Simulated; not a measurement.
A run of the program is set up as follows.

input

```
crystal:
  lattice:
    - [3.93350939, 0.0, 0.0]
    - [-1.96675469, 3.40651905, 0.0]
    - [0.0, 0.0, 3.50961939]
  atoms:
    - { symbol: Hf, position: [0.0, 0.0, 0.5] }
    - { symbol: Ge, position: [0.33333333, 0.66666667, 0.5] }
hamiltonian:
  xc: r2scan0
  pseudopotentials: { kind: paw }
kpoints:
  mp_grid: { grid: [4, 4, 4] }
scf:
  occupations: { method: fermi_dirac, width: 0.05 }
output:
  forces: true
  stress: true
  eigenvalues: true
```

**Question.** What does it give for the pressure?

**Answer.** 39.2 GPa.

**Question.** Estimate the band gap on the k mesh.

**Answer.** None (metal or under the smearing width).

Stress tensor (GPa, compression positive):
```
 64.61   0.00   0.00
  0.00  64.61   0.00
  0.00   0.00 -11.75
```

Caveat: the k mesh is coarse (spacing up to 0.46 Å⁻¹), so the values aren't converged, least of all with exact exchange; the pressure on the cell as given is tens of GPa; the PAW data sets come from PBE, with cores solved anew for the run's functional, which leaves a small shift of forces and pressure; the thresholds are loose for stress. The run has no spin-orbit coupling, so splittings on Hf are missing.

Timing: the r2SCAN0 single point behind this (2 atoms in its input) needed 16 s of wall time on one NVIDIA H100 GPU, with 2 threads of AMD EPYC 7R13 (Zen 3). The host was shared with other jobs. The program was a development build.
